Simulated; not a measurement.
# Si17S31: the cost of one run

Method: density functional theory, PAW datasets, plane waves.

## (1) Starting point

48 atoms (17 Si, 31 S); a = 13.057 Å, b = 13.057 Å, c = 18.000 Å, α = 90.00°, β = 90.00°, γ = 120.00°. All atoms were shaken off their sites by about 0.02 Å along each axis. Defect site 1: (0.333, 0.417, 0.573).

Steps to follow: (2) PBEsol relaxation at the Γ point alone, on 1 × NVIDIA H100 80GB HBM3 with 2 threads of AMD EPYC 7R13; (3) HSE06 single point at the Γ point alone, on 1 × NVIDIA H100 80GB HBM3 with 2 threads of AMD EPYC 7R13.

## (2) PBEsol relaxation in the fixed cell

File in.yaml:

```yaml
crystal:
  lattice:
    - [13.057140, 0.000000, 0.000000]
    - [-6.528568, 11.307812, 0.000000]
    - [0.000000, 0.000000, 18.000000]
  atoms:
    - { symbol: Si, position: [0.001052, 0.001114, 0.498922] }
    - { symbol: Si, position: [0.000797, 0.252901, 0.499008] }
    - { symbol: Si, position: [0.002741, 0.501034, 0.500472] }
    - { symbol: Si, position: [0.998880, 0.753419, 0.499654] }
    - { symbol: Si, position: [0.246922, 0.996198, 0.498003] }
    - { symbol: Si, position: [0.251459, 0.251207, 0.500882] }
    - { symbol: Si, position: [0.252881, 0.503792, 0.499728] }
    - { symbol: Si, position: [0.251879, 0.748880, 0.499631] }
    - { symbol: Si, position: [0.500649, 0.998516, 0.501489] }
    - { symbol: Si, position: [0.500100, 0.250939, 0.499120] }
    - { symbol: Si, position: [0.496120, 0.497901, 0.499195] }
    - { symbol: Si, position: [0.500500, 0.749287, 0.501935] }
    - { symbol: Si, position: [0.748883, 0.001002, 0.499736] }
    - { symbol: Si, position: [0.747999, 0.249853, 0.499185] }
    - { symbol: Si, position: [0.749401, 0.496106, 0.499649] }
    - { symbol: Si, position: [0.749454, 0.746908, 0.498661] }
    - { symbol: Si, position: [0.336613, 0.415163, 0.573651] }
    - { symbol: S, position: [0.085546, 0.169977, 0.574647] }
    - { symbol: S, position: [0.082819, 0.414443, 0.573142] }
    - { symbol: S, position: [0.085312, 0.666681, 0.574003] }
    - { symbol: S, position: [0.080673, 0.917703, 0.573850] }
    - { symbol: S, position: [0.333153, 0.167974, 0.572250] }
    - { symbol: S, position: [0.332629, 0.667904, 0.573061] }
    - { symbol: S, position: [0.332527, 0.914733, 0.575776] }
    - { symbol: S, position: [0.580195, 0.166139, 0.573019] }
    - { symbol: S, position: [0.582819, 0.417789, 0.574438] }
    - { symbol: S, position: [0.584347, 0.665720, 0.575145] }
    - { symbol: S, position: [0.583660, 0.917548, 0.574292] }
    - { symbol: S, position: [0.833005, 0.166228, 0.574674] }
    - { symbol: S, position: [0.830454, 0.415689, 0.574201] }
    - { symbol: S, position: [0.833850, 0.668559, 0.573018] }
    - { symbol: S, position: [0.830119, 0.916114, 0.571952] }
    - { symbol: S, position: [0.165866, 0.083492, 0.426137] }
    - { symbol: S, position: [0.165473, 0.331598, 0.427156] }
    - { symbol: S, position: [0.166403, 0.584617, 0.427019] }
    - { symbol: S, position: [0.167220, 0.834257, 0.425230] }
    - { symbol: S, position: [0.416156, 0.083100, 0.424522] }
    - { symbol: S, position: [0.418255, 0.331959, 0.425949] }
    - { symbol: S, position: [0.415950, 0.583994, 0.426486] }
    - { symbol: S, position: [0.416151, 0.831400, 0.425873] }
    - { symbol: S, position: [0.666609, 0.082489, 0.426710] }
    - { symbol: S, position: [0.668185, 0.334149, 0.424030] }
    - { symbol: S, position: [0.664405, 0.582672, 0.425173] }
    - { symbol: S, position: [0.665702, 0.832756, 0.428889] }
    - { symbol: S, position: [0.915677, 0.084154, 0.427423] }
    - { symbol: S, position: [0.914948, 0.331170, 0.426025] }
    - { symbol: S, position: [0.916620, 0.580451, 0.427793] }
    - { symbol: S, position: [0.917000, 0.833707, 0.426192] }
kpoints:
  mp_grid: { grid: [1, 1, 1] }
hamiltonian:
  xc: pbesol
scf:
  occupations: { method: fermi_dirac, width: 0.01 }
relax:
  f_tol: 0.03
  max_steps: 80
  escape_saddle: false
  adjacent_minimum: "off"
output:
  forces: true
  eigenvalues: true
  populations: true
```

Launch:

```
> dft run in.yaml --threads 2 --pin off --max-ram 30400MiB --runs-dir r --events-out ev --progress --plain --backend cuda --devices 0, --max-vram 18GiB
```

Q: Estimate wall time and peak memory on 1 × NVIDIA H100 80GB HBM3 with 2 threads of AMD EPYC 7R13, shared host.

About 2.2 min, with a peak of 1.5 GiB on the host.
